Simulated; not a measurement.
# Mo3Ru: from a guess to a relaxed structure, part 3 of 3

Aim: relax a trial structure of Mo3Ru and see where it ends.

DFT PBE, scalar-relativistic, plane waves, PAW.

### 5 Full relaxation

The end of the coarse run is made exact in the group found at a tolerance of 0.06 Å and reduced to its primitive cell.

The input, input.yaml:

```yaml
crystal:
  lattice:
    - [2.774110076, 0.0, 0.0]
    - [-1.387055038, 2.4024497987, 0.0]
    - [0.0, 0.0, 9.2601522218]
  atoms:
    - { symbol: Mo, position: [0.3333333333, 0.6666666667, 0.7618814775] }
    - { symbol: Mo, position: [0.3333333333, 0.6666666667, 0.2381185225] }
    - { symbol: Mo, position: [0.6666666667, 0.3333333333, 0.5] }
    - { symbol: Ru, position: [0.6666666667, 0.3333333333, 0.0] }
basis:
  ecutwfc: 420
kpoints:
  mp_grid: { grid: [18, 18, 6] }
hamiltonian:
  xc: pbe
scf:
  occupations: { method: gaussian, width: 0.1 }
output:
  forces: true
  stress: true
  eigenvalues: true
  write_density: true
  write_potential: true
  elf: true
  volumetric_format: npy
relax:
  adjacent_minimum: "off"
  f_tol: 0.01
  max_steps: 80
  cell: { stress_tol: 0.05 }
```

Command:

```
$ dft run input.yaml --threads 1 --pin off --max-ram 2560MiB --backend cpu --events-out ev --progress --plain --runs-dir out
```

Log:

```text
Warning: RAYON_NUM_THREADS=1 ignored (pool sized by the plan → 1); use --threads N
Engine: dft, x86_64-unknown-linux-gnu
Pseudopotentials: kind: paw
Pseudopotential: Mo, paw, valence charge 14, recommended cutoff 420 eV (normal), Mo.paw
Pseudopotential: Ru, paw, valence charge 16, recommended cutoff 420 eV (normal), Ru.paw
Functional definition: PBE
  parameter kappa = 0.804
  parameter beta = 0.06672455060314922
  exchange = pbe_x(kappa = kappa, mu = beta*pi^2/3)
  correlation = pbe_c(beta = beta)
Crystal: 4 atoms, lattice volume = 61.716 Å³
Basis set: ecut = 420 eV, 1195 PW (Γ), exchange–correlation on 40×40×128 points (8 copies of the dense FFT grid, shifted against one another)
Bands: 35, of which v1, the nominal top of the filled ones, is band 29 counted from 1 (28 counted from 0)
Symmetry: 12 space group operations
Space group: P-6m2 (ITA 187), of the structure as read, at distance tolerance 4.0e-5 Å
k-points: 148 of 1944 (time reversal used)
Non-local potential: Mo, projectors of the file, l = 0: 3, l = 1: 2, l = 2: 2, l = 3: 1
Non-local potential: Ru, projectors of the file, l = 0: 3, l = 1: 2, l = 2: 2, l = 3: 1
PAW form: soft (Blöchl's): semilocal exchange-correlation on the pseudo side does not see the compensation charge
PAW one-centre angular grid: Mo, 590 points (default); XC on 64 Gauss nodes
PAW one-centre angular grid: Ru, 590 points (default); XC on 64 Gauss nodes
Initial density: superposition of atomic densities (neutral atoms: chi_scale 0, normalization atom), corrected by the library's trained network
Initial wavefunctions: pseudopotential atomic-orbital guess
Functional: x = pbe(κ = 0.804, μ = 0.2195149727645171), c = pbe(β = 0.06672455060314922)
SCF iter   1: F=—  HF=-20745.784147 eV  |F-HF|=—  |Δ(HF+E_count)|=         —  Δρ=9.25e-3  dr2=6.94e-2  ethr=1.77e-3  ⟨swp⟩=5.0  Hψ=17132  notcnv=0
preconditioner: auto → Kerker (q_TF=auto, 2.700 Å⁻¹)  [metal: Δε(μ)=0.009 eV  Ē_g=4.162 eV  σ=0.100 eV  W_gap=0.05  n_scr=12 (ndim 8)  ℏωp=24.1 eV  f_vac=0.000  D(μ)=5.39/eV (n_scr^D=64)]
SCF iter   2: F=—  HF=-20745.781600 eV  |F-HF|=—  |Δ(HF+E_count)|=   2.55e-3  Δρ=5.11e-3  dr2=1.95e-2  ethr=1.20e-4  ⟨swp⟩=1.0  Hψ=6372  notcnv=0
SCF iter   3: F=—  HF=-20745.780110 eV  |F-HF|=—  |Δ(HF+E_count)|=   1.49e-3  Δρ=8.08e-4  dr2=3.69e-4  ethr=3.36e-5  ⟨swp⟩=2.4  Hψ=6664  notcnv=0
SCF iter   4: F=—  HF=-20745.780071 eV  |F-HF|=—  |Δ(HF+E_count)|=   3.87e-5  Δρ=1.57e-4  dr2=1.09e-5  ethr=6.36e-7  ⟨swp⟩=2.5  Hψ=8651  notcnv=0
SCF iter   5: F=—  HF=-20745.780105 eV  |F-HF|=—  |Δ(HF+E_count)|=   3.36e-5  Δρ=3.77e-5  dr2=1.12e-6  ethr=1.87e-8  ⟨swp⟩=2.2  Hψ=7560  notcnv=0
SCF iter   6: F=-20745.780105 eV  HF=-20745.780105 eV  |F-HF|=7.45e-9  |Δ(HF+E_count)|=   1.37e-8  Δρ=6.43e-6  dr2=2.20e-8  ethr=1.72e-10  ⟨swp⟩=8.3  Hψ=33716  notcnv=0
SCF 1 converged in 6 iterations: F = -20745.780105 eV  dr2 = 2.20e-8
relax step   1: F+E_penalty+E_count = -20745.78010500 eV  Δ(F+E_penalty+E_count) = +0.000e0 eV  max|allowed force component| = 9.885e-2 eV/Å  Δτ_max = 0.0000 Å  P = +0.068 GPa  Ω = 61.716 Å³  (6 SCF iters, dr2 threshold 1.00e-7 eV, accepted)
Crystal: 4 atoms, lattice volume = 62.082 Å³
Basis set: ecut = 420 eV, 1201 PW (Γ), exchange–correlation on 40×40×128 points (8 copies of the dense FFT grid, shifted against one another)
Initial density: handed on by an earlier stage of this run
Initial wavefunctions: those handed on with the density
iter 1 solved again at ethr=3.80e-4 eV; its pass at ethr=3.10e-3 eV (dr2=2.20e-1 eV) is discarded
SCF iter   1: F=—  HF=-20745.785831 eV  |F-HF|=—  |Δ(HF+E_count)|=         —  Δρ=7.40e-3  dr2=2.23e-1  ethr=3.80e-4  ⟨swp⟩=1.1  Hψ=24388  notcnv=0
preconditioner: auto → Kerker (q_TF=auto, 2.698 Å⁻¹)  [metal: Δε(μ)=0.002 eV  Ē_g=4.171 eV  σ=0.100 eV  W_gap=0.01  n_scr=14 (ndim 8)  ℏωp=24.0 eV  f_vac=0.000  D(μ)=4.60/eV (n_scr^D=52)]
SCF iter   2: F=—  HF=-20745.779965 eV  |F-HF|=—  |Δ(HF+E_count)|=   5.87e-3  Δρ=3.79e-3  dr2=6.59e-2  ethr=3.80e-4  ⟨swp⟩=1.0  Hψ=5180  notcnv=0
SCF iter   3: F=—  HF=-20745.777319 eV  |F-HF|=—  |Δ(HF+E_count)|=   2.65e-3  Δρ=5.35e-4  dr2=1.14e-3  ethr=1.14e-4  ⟨swp⟩=1.0  Hψ=5181  notcnv=0
SCF iter   4: F=—  HF=-20745.777225 eV  |F-HF|=—  |Δ(HF+E_count)|=   9.47e-5  Δρ=1.21e-4  dr2=4.15e-5  ethr=1.96e-6  ⟨swp⟩=1.1  Hψ=5252  notcnv=0
SCF iter   5: F=—  HF=-20745.777272 eV  |F-HF|=—  |Δ(HF+E_count)|=   4.79e-5  Δρ=3.89e-5  dr2=1.33e-6  ethr=7.16e-8  ⟨swp⟩=2.0  Hψ=6512  notcnv=0
SCF iter   6: F=-20745.777272 eV  HF=-20745.777272 eV  |F-HF|=5.75e-8  |Δ(HF+E_count)|=   1.55e-7  Δρ=8.04e-6  dr2=7.43e-8  ethr=6.90e-10  ⟨swp⟩=10.1  Hψ=34611  notcnv=0
SCF 2 converged in 6 iterations: F = -20745.777272 eV  dr2 = 7.43e-8
relax step   2: F+E_penalty+E_count = -20745.77727220 eV  Δ(F+E_penalty+E_count) = +2.833e-3 eV  max|allowed force component| = 2.544e-1 eV/Å  Δτ_max = 0.0286 Å  P = -0.782 GPa  Ω = 62.082 Å³  energy of the carried Pulay correction = -1.101e-4 eV  (6 SCF iters, dr2 threshold 4.00e-7 eV, rejected (line search))
Crystal: 4 atoms, lattice volume = 61.793 Å³
Basis set: ecut = 420 eV, 1207 PW (Γ), exchange–correlation on 40×40×128 points (8 copies of the dense FFT grid, shifted against one another)
iter 1 solved again at ethr=1.73e-4 eV; its pass at ethr=3.10e-3 eV (dr2=1.00e-1 eV) is discarded
SCF iter   1: F=—  HF=-20745.787608 eV  |F-HF|=—  |Δ(HF+E_count)|=         —  Δρ=4.90e-3  dr2=1.01e-1  ethr=1.73e-4  ⟨swp⟩=1.0  Hψ=23200  notcnv=0
preconditioner: auto → Kerker (q_TF=auto, 2.700 Å⁻¹)  [metal: Δε(μ)=0.004 eV  Ē_g=4.163 eV  σ=0.100 eV  W_gap=0.02  n_scr=14 (ndim 8)  ℏωp=24.1 eV  f_vac=0.000  D(μ)=5.02/eV (n_scr^D=64)]
SCF iter   2: F=—  HF=-20745.785194 eV  |F-HF|=—  |Δ(HF+E_count)|=   2.41e-3  Δρ=2.47e-3  dr2=2.95e-2  ethr=1.73e-4  ⟨swp⟩=1.0  Hψ=5180  notcnv=0
SCF iter   3: F=—  HF=-20745.784118 eV  |F-HF|=—  |Δ(HF+E_count)|=   1.08e-3  Δρ=3.42e-4  dr2=4.37e-4  ethr=5.08e-5  ⟨swp⟩=1.0  Hψ=5180  notcnv=0
SCF iter   4: F=—  HF=-20745.784083 eV  |F-HF|=—  |Δ(HF+E_count)|=   3.54e-5  Δρ=7.46e-5  dr2=1.60e-5  ethr=7.53e-7  ⟨swp⟩=1.8  Hψ=5549  notcnv=0
SCF iter   5: F=—  HF=-20745.784118 eV  |F-HF|=—  |Δ(HF+E_count)|=   3.49e-5  Δρ=2.87e-5  dr2=8.92e-7  ethr=2.75e-8  ⟨swp⟩=1.5  Hψ=5470  notcnv=0
SCF iter   6: F=—  HF=-20745.784122 eV  |F-HF|=—  |Δ(HF+E_count)|=   4.69e-6  Δρ=6.04e-6  dr2=3.58e-8  ethr=1.54e-9  ⟨swp⟩=2.0  Hψ=7772  notcnv=0
SCF iter   7: F=—  HF=-20745.784122 eV  |F-HF|=—  |Δ(HF+E_count)|=   3.98e-9  Δρ=1.11e-6  dr2=7.60e-10  ethr=6.18e-11  ⟨swp⟩=2.2  Hψ=7912  notcnv=0
SCF iter   8: F=-20745.784122 eV  HF=-20745.784122 eV  |F-HF|=3.64e-12  |Δ(HF+E_count)|=  8.00e-11  Δρ=2.19e-7  dr2=2.50e-11  ethr=1.00e-12  ⟨swp⟩=6.3  Hψ=24630  notcnv=0
the search or the solves at the SCF's close seem to have found levels that the self-consistency loop had missed (the run counts 1). By its estimate they hold under 1e-12 electrons; where the run keeps them, the occupations were computed again with them
SCF 3 converged in 8 iterations: F = -20745.784122 eV  dr2 = 2.50e-11
relax step   3: F+E_penalty+E_count = -20745.78412232 eV  Δ(F+E_penalty+E_count) = -4.017e-3 eV  max|allowed force component| = 5.986e-3 eV/Å  Δτ_max = 0.0082 Å  P = -0.041 GPa  Ω = 61.793 Å³  energy of the carried Pulay correction = -2.324e-5 eV  (8 SCF iters, accepted)
Crystal: 4 atoms, lattice volume = 61.788 Å³
iter 1 solved again at ethr=2.38e-7 eV; its pass at ethr=3.10e-3 eV (dr2=1.38e-4 eV) is discarded
SCF iter   1: F=—  HF=-20745.784154 eV  |F-HF|=—  |Δ(HF+E_count)|=         —  Δρ=2.91e-4  dr2=1.48e-4  ethr=2.38e-7  ⟨swp⟩=2.1  Hψ=23245  notcnv=0
preconditioner: auto → Kerker (q_TF=auto, 2.700 Å⁻¹)  [metal: Δε(μ)=0.007 eV  Ē_g=4.172 eV  σ=0.100 eV  W_gap=0.04  n_scr=14 (ndim 8)  ℏωp=24.1 eV  f_vac=0.000  D(μ)=4.89/eV (n_scr^D=64)]
SCF iter   2: F=—  HF=-20745.784145 eV  |F-HF|=—  |Δ(HF+E_count)|=   8.17e-6  Δρ=1.57e-4  dr2=4.38e-5  ethr=2.38e-7  ⟨swp⟩=1.0  Hψ=5180  notcnv=0
SCF iter   3: F=—  HF=-20745.784183 eV  |F-HF|=—  |Δ(HF+E_count)|=   3.75e-5  Δρ=2.14e-5  dr2=8.72e-7  ethr=7.55e-8  ⟨swp⟩=1.1  Hψ=5190  notcnv=0
iter 4 did not close the SCF: its close was put off for the readings that it lacked (scf_convergence_deferred on its scf_iter line)
SCF iter   4: F=-20745.784183 eV  HF=-20745.784183 eV  |F-HF|=1.75e-8  |Δ(HF+E_count)|=   1.51e-7  Δρ=6.04e-6  dr2=2.68e-8  ethr=1.50e-9  ⟨swp⟩=1.5  Hψ=5639  notcnv=0
iter 5 did not close the SCF: its close was put off for the readings that it lacked (scf_convergence_deferred on its scf_iter line)
SCF iter   5: F=-20745.784183 eV  HF=-20745.784183 eV  |F-HF|=3.76e-9  |Δ(HF+E_count)|=   6.01e-9  Δρ=1.98e-6  dr2=4.44e-9  ethr=4.63e-11  ⟨swp⟩=2.0  Hψ=9200  notcnv=0
SCF iter   6: F=-20745.784183 eV  HF=-20745.784183 eV  |F-HF|=9.46e-11  |Δ(HF+E_count)|=  3.60e-10  Δρ=5.01e-7  dr2=1.69e-10  ethr=7.66e-12  ⟨swp⟩=5.2  Hψ=25956  notcnv=0
SCF 4 converged in 6 iterations: F = -20745.784183 eV  dr2 = 1.69e-10
relax step   4: F+E_penalty+E_count = -20745.78418288 eV  Δ(F+E_penalty+E_count) = -6.057e-5 eV  max|allowed force component| = 8.101e-4 eV/Å  Δτ_max = 0.0006 Å  P = +0.007 GPa  Ω = 61.788 Å³  energy of the carried Pulay correction = -2.167e-5 eV  (6 SCF iters, dr2 threshold 7.29e-8 eV, accepted)
Initial wavefunctions: pseudopotential atomic-orbital guess (no wavefunctions were taken with the density)
iter 1 solved again at ethr=5.07e-8 eV; its pass at ethr=3.10e-3 eV (dr2=2.94e-5 eV) is discarded
SCF iter   1: F=—  HF=-20745.784162 eV  |F-HF|=—  |Δ(HF+E_count)|=         —  Δρ=4.67e-5  dr2=6.04e-8  ethr=5.07e-8  ⟨swp⟩=3.1  Hψ=32109  notcnv=0
preconditioner: auto → Kerker (q_TF=auto, 2.700 Å⁻¹)  [metal: Δε(μ)=0.008 eV  Ē_g=4.172 eV  σ=0.100 eV  W_gap=0.05  n_scr=14 (ndim 8)  ℏωp=24.1 eV  f_vac=0.000  D(μ)=4.89/eV (n_scr^D=64)]
SCF iter   2: F=—  HF=-20745.784204 eV  |F-HF|=—  |Δ(HF+E_count)|=   4.20e-5  Δρ=2.38e-5  dr2=1.51e-8  ethr=1.04e-10  ⟨swp⟩=2.4  Hψ=8601  notcnv=0
SCF iter   3: F=—  HF=-20745.784205 eV  |F-HF|=—  |Δ(HF+E_count)|=   5.43e-7  Δρ=1.15e-6  dr2=2.05e-10  ethr=2.60e-11  ⟨swp⟩=2.7  Hψ=9639  notcnv=0
iter 4 did not close the SCF: its close was put off for the readings that it lacked (scf_convergence_deferred on its scf_iter line)
SCF iter   4: F=-20745.784205 eV  HF=-20745.784205 eV  |F-HF|=2.18e-11  |Δ(HF+E_count)|=  5.86e-10  Δρ=2.93e-7  dr2=1.70e-11  ethr=1.00e-12  ⟨swp⟩=1.0  Hψ=5180  notcnv=0
iter 5 did not close the SCF: its close was put off for the readings that it lacked (scf_convergence_deferred on its scf_iter line)
SCF iter   5: F=-20745.784205 eV  HF=-20745.784205 eV  |F-HF|=7.28e-12  |Δ(HF+E_count)|=  3.27e-11  Δρ=3.77e-8  dr2=8.11e-13  ethr=1.00e-12  ⟨swp⟩=1.0  Hψ=5180  notcnv=0
iter 6 did not close the SCF: its close was put off for the readings that it lacked (scf_convergence_deferred on its scf_iter line)
SCF iter   6: F=-20745.784205 eV  HF=-20745.784205 eV  |F-HF|=0.00e0  |Δ(HF+E_count)|=  3.64e-12  Δρ=7.78e-9  dr2=1.08e-13  ethr=1.00e-12  ⟨swp⟩=1.0  Hψ=5180  notcnv=0
iter 7 did not close the SCF: its close was put off for the readings that it lacked (scf_convergence_deferred on its scf_iter line)
SCF iter   7: F=-20745.784205 eV  HF=-20745.784205 eV  |F-HF|=7.28e-12  |Δ(HF+E_count)|=  3.64e-12  Δρ=1.88e-9  dr2=1.83e-15  ethr=1.00e-12  ⟨swp⟩=1.0  Hψ=5180  notcnv=0
SCF iter   8: F=-20745.784205 eV  HF=-20745.784205 eV  |F-HF|=0.00e0  |Δ(HF+E_count)|=    0.00e0  Δρ=3.92e-10  dr2=1.26e-16  ethr=1.00e-12  ⟨swp⟩=2.0  Hψ=15211  notcnv=0
SCF 5 converged in 8 iterations: F = -20745.784205 eV  dr2 = 1.26e-16
relax step   5: F+E_penalty+E_count = -20745.78420482 eV  Δ(F+E_penalty+E_count) = -2.194e-5 eV  max|allowed force component| = 8.386e-4 eV/Å  Δτ_max = 0.0000 Å  P = +0.007 GPa  Ω = 61.788 Å³  stress off target by 2.11e-2 GPa  SCF on the basis re-selected at this cell (its energy is not comparable with the rows above)  (8 SCF iters)
basis re-selected at this cell: Δ(F+E_penalty+E_count) = -2.194e-5 eV, ΔP = +0.000 GPa vs the last step (what re-selecting the basis moved, of the pressure what is left beyond the Pulay correction that the steps carried, after the strain that the cell walked since its last selection, with what the two solves' SCF thresholds leave and, on support functions, any second-order correction that the steps lacked; it is no measure of the basis error at this ecutwfc). This SCF's stress stands 2.11e-2 GPa from its target on what of the cell is left free (relax.cell.stress_tol is 5.00e-2 GPa) and its largest allowed force component is 8.39e-4 eV/Å (relax.f_tol is 1.00e-2 eV/Å): within both
SCF converged after 8 iterations
Free energy (F): -20745.784205 eV
Harris-Foulkes:  -20745.784205 eV  (|F-HF|=0.00e0)
Internal energy: -20745.759753 eV  (E = F + TS)
E sigma→0 (E₀):  -20745.771979 eV
Entropy (-TS):   -0.024451 eV (-6.113 meV/atom)
Fermi energy:    20.778907 eV
--- Per-component energies (eV) ---
  E_band       = -249.643742
  E_kinetic    = 1837.129514
  E_local      = -3948.288246  (includes V_loc(G=0)·N_el)
  E_nonlocal   = 772.426394
  E_hartree    = 1334.380759
  E_xc         = -740.556029
  E_vxc        = -925.644308  (∫ρ·V_xc dr)
  E_paw        = -13064.826299  (= ΣΔE_a)
  E_vpaw       = -654.028558  (= ΣTr[D̂ρ^β])
  E_aug_tail   = -0.000056  (compensation charges beyond the density's cutoff)
  E_ewald      = -6936.025790
  E_smearing   = -0.024451  (= −TS)
  E_closure    = -0.000000  (closes the sum)
  Σ components = -20745.784205   (vs F -20745.784205, Δ=0.00e0)
--- Forces (eV/Å), atoms counted from 1 ---
  atom   1  Mo     0.00000000    -0.00000000     0.00083861
  atom   2  Mo     0.00000000    -0.00000000    -0.00083861
  atom   3  Mo     0.00000000     0.00000000     0.00000000
  atom   4  Ru    -0.00000000    -0.00000000    -0.00000000
  max |Σ_I F_I| component: 4.86e-17 eV/Å
--- Stress (GPa, compression-positive) ---
        0.021141       0.000000       0.000000
        0.000000       0.021141       0.000000
        0.000000       0.000000      -0.019973
  P = ⅓ Tr σ = 0.0074 GPa (0.074 kbar)
--- Band table (eV; the first three rows and the last of 148) ---
  k-point 0: bands = ["-51.7387", "-40.0610", "-39.9870", "-39.9478", "-21.7487", "-21.4155", "-21.4155", "-14.4667", "-14.1216", "-13.7456", "-13.4299", "-13.4299", "-13.3776", "-13.3776", "-13.3523", "-13.3523", "13.7750", "15.4341", "15.6709", "15.8715", "18.7698", "18.8083", "18.8083", "19.1034", "19.2353", "19.6331", "19.6331", "20.1413", "20.1413", "20.5449", "20.5449", "21.1483", "21.1483", "21.9451", "22.9594"]
  k-point 1: bands = ["-51.7387", "-40.0611", "-39.9866", "-39.9481", "-21.7487", "-21.4155", "-21.4155", "-14.4715", "-14.1118", "-13.7506", "-13.4299", "-13.4299", "-13.3774", "-13.3774", "-13.3525", "-13.3525", "13.8409", "15.2024", "15.6738", "15.9862", "18.7805", "18.8076", "18.8076", "19.2037", "19.3064", "19.6276", "19.6276", "20.1617", "20.1617", "20.5094", "20.5094", "21.1958", "21.1958", "21.7600", "22.8668"]
  k-point 2: bands = ["-51.7387", "-40.0614", "-39.9858", "-39.9486", "-21.7487", "-21.4155", "-21.4155", "-14.4807", "-14.0922", "-13.7611", "-13.4301", "-13.4301", "-13.3770", "-13.3770", "-13.3527", "-13.3527", "14.0270", "14.8096", "15.6854", "16.0876", "18.8061", "18.8061", "18.8545", "19.1192", "19.6161", "19.6161", "19.7787", "20.2214", "20.2214", "20.4245", "20.4245", "21.2929", "21.2929", "21.2934", "22.7073"]
  k-point 147: bands = ["-51.6467", "-39.8052", "-39.7664", "-39.7662", "-21.8445", "-21.8361", "-21.6410", "-14.3365", "-14.3352", "-14.3238", "-14.2278", "-14.2253", "-14.1507", "-13.8869", "-13.8367", "-13.8186", "16.6449", "17.2776", "17.2830", "17.4759", "17.5022", "18.0211", "18.0593", "18.6836", "18.9943", "19.3743", "19.5115", "19.5336", "20.7484", "20.9212", "22.1471", "22.2742", "22.8581", "23.6400", "23.7559"]
--- Relaxed structure (4 steps of the walk, 3 accepted, 1 SCFs on fresh bases) ---
  F+E_penalty+E_count = -20745.78420482 eV   max|allowed force component| = 8.386e-4 eV/Å   (the final SCF, on the basis selected at the relaxed cell)
  cell:  # Å, volume = 61.7877 Å³
    - [2.7649933660760166, -2.8841920957641038e-33, -2.30580050980148e-19]
    - [-1.3824966830380083, 2.3945544963172765, 1.1529002549007336e-19]
    - [-7.696905720734591e-19, -2.4069032150894417e-33, 9.332180905432326]
  atoms:
    - { symbol: Mo, position: [0.33333333333333326, 0.6666666666666665, 0.7628357448413977] }
    - { symbol: Mo, position: [0.33333333333333326, 0.6666666666666665, 0.23716425515860223] }
    - { symbol: Mo, position: [0.6666666666666667, 0.33333333333333326, 0.5] }
    - { symbol: Ru, position: [0.6666666666666667, 0.33333333333333326, 1.8055593228630336e-35] }
```

Wall time 5.4 min (1 thread of AMD EPYC, shared host); peak memory 0.58 GiB.

Step by step:

| step | E - E(step 1) (eV/cell) | largest force component (eV/Å) | pressure (GPa) | volume (Å³) |
| --- | --- | --- | --- | --- |
| 1 | 0.0000 | 0.0989 | 0.07 | 61.72 |
| 2 | 0.0028 | 0.2544 | -0.78 | 62.08 |
| 3 | -0.0040 | 0.0060 | -0.04 | 61.79 |
| 4 | -0.0041 | 0.0008 | 0.01 | 61.79 |
| 5 | -0.0041 | 0.0008 | 0.01 | 61.79 |

Step 1 is the start. Step 5 repeats the geometry before it on a plane-wave basis chosen anew for that cell, so its energy need not be comparable with the rows above. Step 2 was tried and not accepted.

|  | before | after | change |
| --- | --- | --- | --- |
| a (Å) | 2.774 | 2.765 | -0.3 % |
| b (Å) | 2.774 | 2.765 | -0.3 % |
| c (Å) | 9.260 | 9.332 | +0.8 % |
| volume (Å³/atom) | 15.43 | 15.45 | +0.1 % |
| shortest distance (Å) | 2.725 | 2.729 | +0.1 % |
| space group (0.01 Å) | P-6m2 | P-6m2 | same |

The run keeps the 12 symmetry operations of the start, so it could not have lowered the symmetry.

Density in a lattice plane of the grid's cell (edges 2.76 and 9.33 Å, at 0.333 of the third edge), which holds Mo and Ru.

Values in e/Å³, 12 rows by 6 columns:
```
 0.39  0.27  0.40  1.12  2.04  1.14
 0.42  0.54  0.44  0.33  0.31  0.33
 0.91  1.67  1.00  0.39  0.31  0.38
 0.29  0.33  0.30  0.27  0.28  0.27
 0.34  0.26  0.35  1.04  1.97  1.05
 0.94  0.37  1.04  5.27  6.51  5.12
 0.34  0.26  0.35  1.04  1.97  1.05
 0.29  0.33  0.30  0.27  0.28  0.27
 0.91  1.67  1.00  0.39  0.31  0.38
 0.42  0.54  0.44  0.33  0.31  0.33
 0.39  0.27  0.40  1.12  2.04  1.14
 0.98  0.36  1.11  6.92 10.00  6.78
```
Columns run along the first of these edges and rows up along the second, over one cell in 6 and 12 even steps from the bottom left corner. Atoms in the plane (fractional): Mo at (0.67, 0.50), Ru at (0.67, 0.00).

ELF in the same plane.

Values, 12 rows by 6 columns:
```
0.26 0.32 0.27 0.36 0.46 0.36
0.20 0.20 0.21 0.34 0.42 0.34
0.36 0.53 0.38 0.26 0.38 0.26
0.23 0.18 0.23 0.40 0.49 0.40
0.20 0.36 0.21 0.38 0.59 0.38
0.38 0.29 0.40 0.73 0.38 0.71
0.20 0.36 0.21 0.38 0.59 0.38
0.23 0.18 0.23 0.40 0.49 0.40
0.36 0.53 0.38 0.26 0.38 0.26
0.20 0.20 0.21 0.34 0.42 0.34
0.26 0.32 0.27 0.36 0.46 0.36
0.32 0.29 0.34 0.66 0.24 0.63
```
Columns run along the first of these edges and rows up along the second, over one cell in 6 and 12 even steps from the bottom left corner. Atoms in the plane (fractional): Mo at (0.67, 0.50), Ru at (0.67, 0.00).

Both are smooth fields of the valence electrons: close to the nuclei they are not physical.

The highest ELF values outside the cores: 0.53 between the atoms, 1.7 Å from Mo.

### 6 Summary of results

This closing draws on all 3 parts. Changes of volume or cell count from the first structure of part 1.

| quantity | value |
| --- | --- |
| symmetry at the end (tolerance 0.05 Å) | space group P-6m2 (No. 187) |
| conventional cell | a = 2.765 Å, b = 2.765 Å, c = 9.332 Å, α = 90.00°, β = 90.00°, γ = 120.00° |
| volume | 15.45 Å³/atom |
| energy over the elements | +0.25 eV/atom |
| gap on the mesh | none (metal) |

**Reading.** The space group P-6m2 (No. 187) is kept, and the volume per atom shrinks by 8.2 % from the first guess. The formation energy is positive, so the separate elements lie lower. No finished test with a distortion of lower symmetry is shown, so the end may be a saddle point. Other magnetic orders were not searched.
